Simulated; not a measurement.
**SiS4: what a guessed cell relaxes into**

Where does this trial cell of SiS4 go when cell and atoms are let free?

Computed with an electronic-structure code (DFT PBE, scalar-relativistic, plane waves, PAW, unless a step's input says otherwise).

### 1 The structure to begin with

The structure is trigonal, space group P-3m1 (No. 164). Conventional cell: a = 3.643 Å, b = 3.643 Å, c = 9.559 Å, α = 90.00°, β = 90.00°, γ = 120.00°. Si (site symmetry -3m) has 6 S at 2.90 Å as nearest neighbours. Around S (site symmetry 3m) lie 6 S at 2.64 to 2.89 Å. S (site symmetry 3m) has 3 S at 2.89 Å and 3 Si at 2.90 Å as nearest neighbours.

Coordinates:

```
Si S
1.0
     3.64298    0.00000    0.00000
    -1.82149    3.15491    0.00000
     0.00000    0.00000    9.55930
Si S
1 4
Direct
  0.00000 0.00000 0.50000
  0.33333 0.66667 0.08378
  0.66667 0.33333 0.91622
  0.33333 0.66667 0.70860
  0.66667 0.33333 0.29140
```

Recipe of the guess: random cell by space group and Wyckoff sites (P-3m1, No. 164). The dimensions are guesses.

### 2 A first look at the guess

input.yaml

```yaml
crystal:
  lattice:
    - [3.64297875, 0.0, 0.0]
    - [-1.82148937, 3.15491214, 0.0]
    - [0.0, 0.0, 9.55929976]
  atoms:
    - { symbol: Si, position: [0.0, 0.0, 0.5] }
    - { symbol: S, position: [0.33333333, 0.66666667, 0.08377822] }
    - { symbol: S, position: [0.66666667, 0.33333333, 0.91622178] }
    - { symbol: S, position: [0.33333333, 0.66666667, 0.7086039] }
    - { symbol: S, position: [0.66666667, 0.33333333, 0.2913961] }
basis:
  ecutwfc: 420
kpoints:
  mp_grid: { grid: [6, 6, 2] }
hamiltonian:
  xc: pbe
scf:
  occupations: { method: gaussian, width: 0.1 }
  lower_state_search: "off"
output:
  forces: true
  stress: true
  eigenvalues: true
```

Run with:

```
> dft run input.yaml --threads 1 --pin off --max-ram 2560MiB --backend cpu --events-out ev --progress --plain --runs-dir out
```

Standard output, shortened:

```text
Warning: RAYON_NUM_THREADS=1 ignored (pool sized by the plan → 1); use --threads N
[...]
Pseudopotentials: kind: paw
Pseudopotential: Si, paw, valence charge 4, recommended cutoff 420 eV (normal), Si.paw
Pseudopotential: S, paw, valence charge 6, recommended cutoff 420 eV (normal), S.paw
Functional definition: PBE
[...]
Crystal: 5 atoms, lattice volume = 109.868 Å³
Basis set: ecut = 420 eV, 2095 PW (Γ), exchange–correlation on 50×50×128 points (8 copies of the dense FFT grid, shifted against one another)
Bands: 19, of which v1, the nominal top of the filled ones, is band 14 counted from 1 (13 counted from 0)
Symmetry: 12 space group operations
Space group: P-3m1 (ITA 164), of the structure as read, at distance tolerance 4.8e-5 Å
[...]
Fermi energy:    4.937500 eV
[...]
--- Forces (eV/Å), atoms counted from 1 ---
  atom   1  Si     0.00000000     0.00000000     0.00000000
  atom   2  S     -0.00000000     0.00000000    -0.26834809
  atom   3  S      0.00000000    -0.00000000     0.26834809
  atom   4  S      0.00000000    -0.00000000    -1.38659511
  atom   5  S     -0.00000000     0.00000000     1.38659511
[...]
--- Stress (GPa, compression-positive) ---
       -7.981065       0.000000      -0.000000
        0.000000      -7.981065       0.000000
       -0.000000       0.000000     -17.685238
  P = ⅓ Tr σ = -11.2158 GPa (-112.158 kbar)
--- Band table (eV; the first three rows and the last of 14) ---
  k-point 0: bands = ["-10.0742", "-7.9789", "-7.4218", "-5.4556", "-2.1019", "2.0588", "2.1657", "2.4948", "2.4948", "4.2289", "4.2289", "4.8489", "4.8489", "5.1740", "5.1740", "5.5718", "5.8472", "8.6209", "8.6209"]
[...]
```

Run time: 0.91 s. Hardware: 1 thread of Intel Xeon 6975P-C (Granite Rapids), shared host; peak memory 0.38 GiB.

The probe gives pressure -11.2 GPa, largest force 1.39 eV/Å, gap on this mesh none (metal). A guess like this is first relaxed loosely on the coarse mesh.

### 3 Rough relaxation on the coarse mesh

Changes to input.yaml since step 2:

```diff
@@ -24 +24,6 @@
   eigenvalues: true
+relax:
+  adjacent_minimum: "off"
+  f_tol: 0.04
+  max_steps: 70
+  cell: { stress_tol: 0.4 }
```

Run with:

```
> dft run input.yaml --threads 1 --pin off --max-ram 2560MiB --backend cpu --events-out ev --progress --plain --runs-dir out
```

Standard output:

```text
Warning: RAYON_NUM_THREADS=1 ignored (pool sized by the plan → 1); use --threads N
Engine: dft, x86_64-unknown-linux-gnu
[... 4 set-up lines as earlier in the session ...]
  parameter kappa = 0.804
  parameter beta = 0.06672455060314922
  exchange = pbe_x(kappa = kappa, mu = beta*pi^2/3)
  correlation = pbe_c(beta = beta)
Crystal: 5 atoms, lattice volume = 109.868 Å³
Basis set: ecut = 420 eV, 2095 PW (Γ), exchange–correlation on 50×50×128 points (8 copies of the dense FFT grid, shifted against one another)
Bands: 19, of which v1, the nominal top of the filled ones, is band 14 counted from 1 (13 counted from 0)
[... 2 set-up lines as earlier in the session ...]
k-points: 14 of 72
Non-local potential: Si, projectors of the file, l = 0: 2, l = 1: 2, l = 2: 2
Non-local potential: S, projectors of the file, l = 0: 2, l = 1: 2, l = 2: 2
PAW form: soft (Blöchl's): semilocal exchange-correlation on the pseudo side does not see the compensation charge
PAW one-centre angular grid: Si, 110 points (default); XC on 64 Gauss nodes
PAW one-centre angular grid: S, 110 points (default); XC on 64 Gauss nodes
Initial density: superposition of atomic densities (neutral atoms: chi_scale 0, normalization atom), corrected by the library's trained network
Initial wavefunctions: pseudopotential atomic-orbital guess
Functional: x = pbe(κ = 0.804, μ = 0.2195149727645171), c = pbe(β = 0.06672455060314922)
SCF iter   1: F=—  HF=-4240.034816 eV  |F-HF|=—  |Δ(HF+E_count)|=         —  Δρ=2.62e-3  dr2=1.75e-2  ethr=1.77e-3  ⟨swp⟩=7.1  Hψ=1394  notcnv=0
preconditioner: auto → Resta (q_TF=auto, 2.172 Å⁻¹)  ε∞=7.6  [insulator: Δε(μ)=0.124 eV  Ē_g=7.302 eV  σ=0.100 eV  W_gap=0.52  n_scr=24 (ndim 8)  ℏωp=18.7 eV  f_vac=0.000  D(μ)=1.40/eV (n_scr^D=4)  ε∞_Penn≈7.6]
SCF iter   2: F=—  HF=-4240.034072 eV  |F-HF|=—  |Δ(HF+E_count)|=   7.45e-4  Δρ=1.36e-3  dr2=3.85e-3  ethr=6.23e-5  ⟨swp⟩=1.1  Hψ=384  notcnv=0
preconditioner: auto → Kerker (q_TF=auto, 2.172 Å⁻¹)  [metal: Δε(μ)=0.109 eV  Ē_g=7.301 eV  σ=0.100 eV  W_gap=0.48  n_scr=24 (ndim 8)  ℏωp=18.7 eV  f_vac=0.000  D(μ)=1.49/eV (n_scr^D=4)]
SCF iter   3: F=—  HF=-4240.034649 eV  |F-HF|=—  |Δ(HF+E_count)|=   5.77e-4  Δρ=2.05e-4  dr2=5.58e-5  ethr=1.37e-5  ⟨swp⟩=1.3  Hψ=302  notcnv=0
SCF iter   4: F=—  HF=-4240.034673 eV  |F-HF|=—  |Δ(HF+E_count)|=   2.36e-5  Δρ=4.57e-5  dr2=4.00e-6  ethr=1.99e-7  ⟨swp⟩=2.1  Hψ=409  notcnv=0
SCF iter   5: F=—  HF=-4240.034673 eV  |F-HF|=—  |Δ(HF+E_count)|=   5.05e-7  Δρ=1.61e-5  dr2=6.52e-7  ethr=1.43e-8  ⟨swp⟩=2.0  Hψ=429  notcnv=0
SCF iter   6: F=-4240.034673 eV  HF=-4240.034673 eV  |F-HF|=1.43e-8  |Δ(HF+E_count)|=   1.56e-7  Δρ=3.71e-6  dr2=1.92e-8  ethr=3.57e-10  ⟨swp⟩=3.4  Hψ=1083  notcnv=0
SCF 1 converged in 6 iterations: F = -4240.034673 eV  dr2 = 1.92e-8
relax step   1: F+E_penalty+E_count = -4240.03467323 eV  Δ(F+E_penalty+E_count) = +0.000e0 eV  max|allowed force component| = 1.387e0 eV/Å  Δτ_max = 0.0000 Å  P = -11.216 GPa  Ω = 109.868 Å³  (6 SCF iters, dr2 threshold 1.00e-7 eV, accepted)
Crystal: 5 atoms, lattice volume = 100.279 Å³
Basis set: ecut = 420 eV, 1957 PW (Γ), exchange–correlation on 50×50×128 points (8 copies of the dense FFT grid, shifted against one another)
Initial density: handed on by an earlier stage of this run
Initial wavefunctions: those handed on with the density
iter 1 solved again at ethr=1.48e-3 eV; its pass at ethr=3.10e-3 eV (dr2=4.16e-1 eV) is discarded
SCF iter   1: F=—  HF=-4241.215163 eV  |F-HF|=—  |Δ(HF+E_count)|=         —  Δρ=7.47e-3  dr2=4.46e-1  ethr=1.48e-3  ⟨swp⟩=1.0  Hψ=1701  notcnv=0
preconditioner: auto → Kerker (q_TF=auto, 2.206 Å⁻¹)  [metal: Δε(μ)=0.033 eV  Ē_g=7.912 eV  σ=0.100 eV  W_gap=0.18  n_scr=24 (ndim 8)  ℏωp=19.6 eV  f_vac=0.000  D(μ)=3.38/eV (n_scr^D=36)]
SCF iter   2: F=—  HF=-4241.191921 eV  |F-HF|=—  |Δ(HF+E_count)|=   2.32e-2  Δρ=4.34e-3  dr2=1.49e-1  ethr=1.48e-3  ⟨swp⟩=1.0  Hψ=266  notcnv=0
SCF iter   3: F=—  HF=-4241.179158 eV  |F-HF|=—  |Δ(HF+E_count)|=   1.28e-2  Δρ=8.61e-4  dr2=1.84e-3  ethr=5.33e-4  ⟨swp⟩=1.1  Hψ=267  notcnv=0
SCF iter   4: F=—  HF=-4241.179043 eV  |F-HF|=—  |Δ(HF+E_count)|=   1.15e-4  Δρ=2.29e-4  dr2=7.51e-5  ethr=6.57e-6  ⟨swp⟩=2.6  Hψ=497  notcnv=0
SCF iter   5: F=—  HF=-4241.178927 eV  |F-HF|=—  |Δ(HF+E_count)|=   1.16e-4  Δρ=5.47e-5  dr2=4.95e-6  ethr=2.68e-7  ⟨swp⟩=2.3  Hψ=435  notcnv=0
SCF iter   6: F=-4241.178931 eV  HF=-4241.178931 eV  |F-HF|=2.47e-7  |Δ(HF+E_count)|=   3.54e-6  Δρ=1.58e-5  dr2=4.35e-7  ethr=1.79e-9  ⟨swp⟩=6.6  Hψ=1338  notcnv=0
SCF 2 converged in 6 iterations: F = -4241.178931 eV  dr2 = 4.35e-7
relax step   2: F+E_penalty+E_count = -4241.17893110 eV  Δ(F+E_penalty+E_count) = -1.144e0 eV  max|allowed force component| = 1.882e0 eV/Å  Δτ_max = 0.1267 Å  P = -9.655 GPa  Ω = 100.279 Å³  energy of the carried Pulay correction = +2.902e-4 eV  (6 SCF iters, dr2 threshold 5.00e-7 eV, accepted)
Crystal: 5 atoms, lattice volume = 91.334 Å³
Basis set: ecut = 420 eV, 1811 PW (Γ), exchange–correlation on 50×50×128 points (8 copies of the dense FFT grid, shifted against one another)
iter 1 solved again at ethr=3.40e-4 eV; its pass at ethr=3.10e-3 eV (dr2=9.52e-2 eV) is discarded
SCF iter   1: F=—  HF=-4242.424894 eV  |F-HF|=—  |Δ(HF+E_count)|=         —  Δρ=1.01e-2  dr2=1.14e-1  ethr=3.40e-4  ⟨swp⟩=1.0  Hψ=1725  notcnv=0
eigensolver tolerance schedule calibrated: the retry pair's looser diagonalisation under-reported the residual by θ = 0.16 (0.17/decade); ethr = c·dr2/N_el runs at the constant in force after the calibration composes with the one it found (an armed cap, an earlier calibration), c = 3.5e-2
preconditioner: auto → Kerker (q_TF=auto, 2.240 Å⁻¹)  [metal: Δε(μ)=0.128 eV  Ē_g=8.755 eV  σ=0.100 eV  W_gap=0.48  n_scr=24 (ndim 8)  ℏωp=20.6 eV  f_vac=0.000  D(μ)=3.17/eV (n_scr^D=24)]
SCF iter   2: F=—  HF=-4242.409099 eV  |F-HF|=—  |Δ(HF+E_count)|=   1.58e-2  Δρ=5.92e-3  dr2=4.16e-2  ethr=1.41e-4  ⟨swp⟩=2.4  Hψ=374  notcnv=0
preconditioner: auto → Resta (q_TF=auto, 2.240 Å⁻¹)  ε∞=6.5  [insulator: Δε(μ)=0.131 eV  Ē_g=8.762 eV  σ=0.100 eV  W_gap=0.50  n_scr=24 (ndim 8)  ℏωp=20.6 eV  f_vac=0.000  D(μ)=3.20/eV (n_scr^D=24)  ε∞_Penn≈6.5]
SCF iter   3: F=—  HF=-4242.401272 eV  |F-HF|=—  |Δ(HF+E_count)|=   7.83e-3  Δρ=7.67e-4  dr2=6.57e-4  ethr=5.17e-5  ⟨swp⟩=2.0  Hψ=448  notcnv=0
SCF iter   4: F=—  HF=-4242.401471 eV  |F-HF|=—  |Δ(HF+E_count)|=   1.99e-4  Δρ=1.66e-4  dr2=2.56e-5  ethr=8.17e-7  ⟨swp⟩=2.1  Hψ=461  notcnv=0
SCF iter   5: F=—  HF=-4242.401473 eV  |F-HF|=—  |Δ(HF+E_count)|=   1.68e-6  Δρ=3.02e-5  dr2=8.71e-7  ethr=3.18e-8  ⟨swp⟩=2.0  Hψ=461  notcnv=0
SCF iter   6: F=-4242.401474 eV  HF=-4242.401474 eV  |F-HF|=6.11e-8  |Δ(HF+E_count)|=   1.37e-6  Δρ=6.27e-6  dr2=4.54e-8  ethr=6.22e-10  ⟨swp⟩=6.9  Hψ=1337  notcnv=0
SCF 3 converged in 6 iterations: F = -4242.401474 eV  dr2 = 4.54e-8
relax step   3: F+E_penalty+E_count = -4242.40147398 eV  Δ(F+E_penalty+E_count) = -1.223e0 eV  max|allowed force component| = 1.950e0 eV/Å  Δτ_max = 0.1819 Å  P = -6.561 GPa  Ω = 91.334 Å³  energy of the carried Pulay correction = +5.860e-4 eV  (6 SCF iters, dr2 threshold 5.00e-7 eV, accepted)
[... from here on, the SCF cycles and remarks between the steps are left out ...]
relax step   4: F+E_penalty+E_count = -4242.98728949 eV  Δ(F+E_penalty+E_count) = -5.858e-1 eV  max|allowed force component| = 4.003e-1 eV/Å  Δτ_max = 0.1908 Å  P = -0.694 GPa  Ω = 85.638 Å³  energy of the carried Pulay correction = +7.884e-4 eV  (6 SCF iters, dr2 threshold 5.00e-7 eV, accepted)
relax step   5: F+E_penalty+E_count = -4243.06808657 eV  Δ(F+E_penalty+E_count) = -8.080e-2 eV  max|allowed force component| = 4.018e-1 eV/Å  Δτ_max = 0.0614 Å  P = +2.163 GPa  Ω = 84.118 Å³  energy of the carried Pulay correction = +8.445e-4 eV  (6 SCF iters, dr2 threshold 5.00e-7 eV, accepted)
relax step   6: F+E_penalty+E_count = -4243.25281185 eV  Δ(F+E_penalty+E_count) = -1.847e-1 eV  max|allowed force component| = 2.466e-1 eV/Å  Δτ_max = 0.0699 Å  P = +1.733 GPa  Ω = 86.173 Å³  energy of the carried Pulay correction = +7.689e-4 eV  (6 SCF iters, dr2 threshold 5.00e-7 eV, accepted)
relax step   7: F+E_penalty+E_count = -4243.36927423 eV  Δ(F+E_penalty+E_count) = -1.165e-1 eV  max|allowed force component| = 4.687e-1 eV/Å  Δτ_max = 0.0704 Å  P = +3.084 GPa  Ω = 88.581 Å³  energy of the carried Pulay correction = +6.824e-4 eV  (6 SCF iters, dr2 threshold 5.00e-7 eV, accepted)
relax step   8: F+E_penalty+E_count = -4243.46973123 eV  Δ(F+E_penalty+E_count) = -1.005e-1 eV  max|allowed force component| = 4.886e-1 eV/Å  Δτ_max = 0.0680 Å  P = +1.508 GPa  Ω = 93.555 Å³  energy of the carried Pulay correction = +5.101e-4 eV  (6 SCF iters, dr2 threshold 5.00e-7 eV, accepted)
relax step   9: F+E_penalty+E_count = -4243.54942671 eV  Δ(F+E_penalty+E_count) = -7.970e-2 eV  max|allowed force component| = 6.475e-2 eV/Å  Δτ_max = 0.0488 Å  P = +0.385 GPa  Ω = 96.990 Å³  energy of the carried Pulay correction = +3.959e-4 eV  (7 SCF iters, dr2 threshold 5.00e-7 eV, accepted)
relax step  10: F+E_penalty+E_count = -4243.58193613 eV  Δ(F+E_penalty+E_count) = -3.251e-2 eV  max|allowed force component| = 5.820e-2 eV/Å  Δτ_max = 0.0482 Å  P = +0.254 GPa  Ω = 100.500 Å³  energy of the carried Pulay correction = +2.832e-4 eV  (6 SCF iters, dr2 threshold 5.00e-7 eV, accepted)
relax step  11: F+E_penalty+E_count = -4243.59350094 eV  Δ(F+E_penalty+E_count) = -1.156e-2 eV  max|allowed force component| = 1.844e-2 eV/Å  Δτ_max = 0.0492 Å  P = -0.038 GPa  Ω = 104.551 Å³  energy of the carried Pulay correction = +1.577e-4 eV  (7 SCF iters, dr2 threshold 5.00e-7 eV, accepted)
Basis set: ecut = 420 eV, 2089 PW (Γ), exchange–correlation on 48×48×160 points (8 copies of the dense FFT grid, shifted against one another)
Initial wavefunctions: pseudopotential atomic-orbital guess (no wavefunctions were taken with the density)
iter 1 solved again at ethr=1.46e-6 eV; its pass at ethr=3.10e-3 eV (dr2=4.08e-4 eV) is discarded
SCF iter   1: F=—  HF=-4243.600547 eV  |F-HF|=—  |Δ(HF+E_count)|=         —  Δρ=2.65e-4  dr2=7.38e-6  ethr=1.46e-6  ⟨swp⟩=3.0  Hψ=2211  notcnv=0
preconditioner: auto → LDOS  [metal: Δε(μ)=0.077 eV  Ē_g=9.470 eV  σ=0.100 eV  W_gap=0.38  n_scr=6 (ndim 8)  ℏωp=19.2 eV  f_vac=0.017  D(μ)=2.35/eV (n_scr^D=6)  β→1.0]
SCF iter   2: F=—  HF=-4243.600558 eV  |F-HF|=—  |Δ(HF+E_count)|=   1.08e-5  Δρ=1.53e-5  dr2=4.94e-7  ethr=2.64e-8  ⟨swp⟩=2.0  Hψ=464  notcnv=0
SCF iter   3: F=—  HF=-4243.600558 eV  |F-HF|=—  |Δ(HF+E_count)|=   3.43e-7  Δρ=1.70e-5  dr2=1.25e-6  ethr=1.77e-9  ⟨swp⟩=2.8  Hψ=510  notcnv=0
SCF iter   4: F=—  HF=-4243.600558 eV  |F-HF|=—  |Δ(HF+E_count)|=   2.82e-7  Δρ=1.71e-6  dr2=8.93e-9  ethr=1.77e-9  ⟨swp⟩=2.0  Hψ=387  notcnv=0
SCF iter   5: F=-4243.600558 eV  HF=-4243.600558 eV  |F-HF|=1.27e-10  |Δ(HF+E_count)|=  6.97e-10  Δρ=4.96e-7  dr2=4.20e-10  ethr=1.14e-11  ⟨swp⟩=6.0  Hψ=1175  notcnv=0
SCF 12 converged in 5 iterations: F = -4243.600558 eV  dr2 = 4.20e-10
relax step  12: F+E_penalty+E_count = -4243.60055808 eV  Δ(F+E_penalty+E_count) = -7.057e-3 eV  max|allowed force component| = 1.994e-2 eV/Å  Δτ_max = 0.0000 Å  P = +0.048 GPa  Ω = 104.551 Å³  stress off target by 3.04e-1 GPa  SCF on the basis re-selected at this cell (its energy is not comparable with the rows above)  (5 SCF iters)
basis re-selected at this cell: Δ(F+E_penalty+E_count) = -7.057e-3 eV, ΔP = +0.087 GPa vs the last step (what re-selecting the basis moved, of the pressure what is left beyond the Pulay correction that the steps carried, after the strain that the cell walked since its last selection, with what the two solves' SCF thresholds leave and, on support functions, any second-order correction that the steps lacked; it is no measure of the basis error at this ecutwfc). The dense FFT grid was sized anew with the basis: this SCF ran on 24×24×80 points, the steps before it on 25×25×64, so part of this shift can come from that change (see relax.cell in the input reference). This SCF's stress stands 3.04e-1 GPa from its target on what of the cell is left free (relax.cell.stress_tol is 4.00e-1 GPa) and its largest allowed force component is 1.99e-2 eV/Å (relax.f_tol is 4.00e-2 eV/Å): within both
SCF converged after 5 iterations
Free energy (F): -4243.600558 eV
Harris-Foulkes:  -4243.600558 eV  (|F-HF|=1.27e-10)
Internal energy: -4243.588798 eV  (E = F + TS)
E sigma→0 (E₀):  -4243.594678 eV
Entropy (-TS):   -0.011760 eV (-2.352 meV/atom)
Fermi energy:    5.829211 eV
--- Per-component energies (eV) ---
  E_band       = -28.146859
  E_kinetic    = 467.279027
  E_local      = -733.714134  (includes V_loc(G=0)·N_el)
  E_nonlocal   = 138.998899
  E_hartree    = 258.138650
  E_xc         = -442.236848
  E_vxc        = -394.874607  (∫ρ·V_xc dr)
  E_paw        = -2913.441869  (= ΣΔE_a)
  E_vpaw       = -22.113233  (= ΣTr[D̂ρ^β])
  E_aug_tail   = 0.000012  (compensation charges beyond the density's cutoff)
  E_ewald      = -1018.612535
  E_smearing   = -0.011760  (= −TS)
  E_closure    = 0.000000  (closes the sum)
  Σ components = -4243.600558   (vs F -4243.600558, Δ=0.00e0)
--- Forces (eV/Å), atoms counted from 1 ---
  atom   1  Si     0.00000000     0.00000000     0.00000000
  atom   2  S     -0.00000000     0.00000000    -0.01993582
  atom   3  S      0.00000000    -0.00000000     0.01993582
  atom   4  S     -0.00000000     0.00000000    -0.00507184
  atom   5  S      0.00000000    -0.00000000     0.00507184
  max |Σ_I F_I| component: 9.25e-17 eV/Å
--- Stress (GPa, compression-positive) ---
       -0.079180      -0.000000      -0.000000
       -0.000000      -0.079180      -0.000000
       -0.000000       0.000000       0.303522
  P = ⅓ Tr σ = 0.0484 GPa (0.484 kbar)
--- Band table (eV; the first three rows and the last of 14) ---
  k-point 0: bands = ["-11.0627", "-10.7494", "-8.1509", "-5.3797", "-0.9964", "2.0736", "3.2570", "3.3822", "3.3822", "4.2762", "4.2762", "4.3570", "4.3570", "5.8977", "6.4853", "6.4853", "8.8727", "9.3856", "9.9510"]
  k-point 1: bands = ["-11.0613", "-10.7513", "-8.1481", "-5.3876", "-0.9418", "1.7897", "3.3823", "3.3823", "3.6294", "4.2760", "4.2760", "4.3572", "4.3572", "5.7531", "6.4854", "6.4854", "8.8502", "9.3861", "9.9510"]
  k-point 2: bands = ["-10.6704", "-10.3286", "-7.8563", "-5.3264", "-0.8115", "1.3029", "1.5839", "2.1741", "2.7896", "3.1021", "3.1575", "3.5167", "4.6833", "5.5793", "6.8100", "7.2802", "8.4186", "10.4638", "10.7156"]
  k-point 13: bands = ["-7.4350", "-7.4350", "-7.1942", "-7.1942", "-3.4879", "-0.8233", "-0.2721", "-0.2721", "0.1910", "0.8174", "0.8174", "3.4926", "3.4926", "4.8489", "7.0106", "7.0106", "7.7679", "11.1600", "11.1600"]
--- Relaxed structure (11 steps of the walk, 11 accepted, 1 SCFs on fresh bases) ---
  F+E_penalty+E_count = -4243.60055808 eV   max|allowed force component| = 1.994e-2 eV/Å   (the final SCF, on the basis selected at the relaxed cell)
  cell:  # Å, volume = 104.5505 Å³
    - [3.259903086821904, -2.583196339704275e-9, 9.765980856612554e-33]
    - [-1.6299515411738381, 2.8231588883546754, -9.28093592743563e-33]
    - [2.562626489762346e-32, -1.33256577467642e-32, 11.360204559396836]
  atoms:
    - { symbol: Si, position: [-9.426427472374475e-35, 2.238332735367353e-34, 0.5] }
    - { symbol: S, position: [0.3333333333333334, 0.6666666666666669, 0.06450114744143456] }
    - { symbol: S, position: [0.6666666666666667, 0.3333333333333334, 0.9354988525585656] }
    - { symbol: S, position: [0.3333333333333334, 0.6666666666666669, 0.6171803409961617] }
    - { symbol: S, position: [0.6666666666666667, 0.3333333333333334, 0.38281965900383813] }
```

It took 13 s on 1 thread of Intel Xeon 6975P-C (Granite Rapids), shared host; peak memory 0.4 GiB.

The steps of the relaxation:

| step | E - E(step 1) (eV/cell) | largest force component (eV/Å) | pressure (GPa) | volume (Å³) |
| --- | --- | --- | --- | --- |
| 1 | 0.0000 | 1.3866 | -11.22 | 109.87 |
| 2 | -1.1443 | 1.8821 | -9.66 | 100.28 |
| 3 | -2.3668 | 1.9498 | -6.56 | 91.33 |
| 4 | -2.9526 | 0.4003 | -0.69 | 85.64 |
| 5 | -3.0334 | 0.4018 | 2.16 | 84.12 |
| 6 | -3.2181 | 0.2466 | 1.73 | 86.17 |
| 7 | -3.3346 | 0.4687 | 3.08 | 88.58 |
| 8 | -3.4351 | 0.4886 | 1.51 | 93.56 |
| 9 | -3.5148 | 0.0648 | 0.38 | 96.99 |
| 10 | -3.5473 | 0.0582 | 0.25 | 100.50 |
| 11 | -3.5588 | 0.0184 | -0.04 | 104.55 |
| 12 | -3.5659 | 0.0199 | 0.05 | 104.55 |

Step 1 is the start. Step 12 repeats the geometry before it on a plane-wave basis chosen anew for that cell, so its energy need not be comparable with the rows above.

|  | before | after | change |
| --- | --- | --- | --- |
| a (Å) | 3.643 | 3.260 | -10.5 % |
| b (Å) | 3.643 | 3.260 | -10.5 % |
| c (Å) | 9.559 | 11.360 | +18.8 % |
| volume (Å³/atom) | 21.97 | 20.91 | -4.8 % |
| shortest distance (Å) | 2.644 | 2.305 | -12.8 % |
| space group (0.01 Å) | P-3m1 | P-3m1 | same |

Forces and stress were held to the start's 12 operations: a distortion of lower symmetry was not tested.

(Continued in part 2 of 3.)
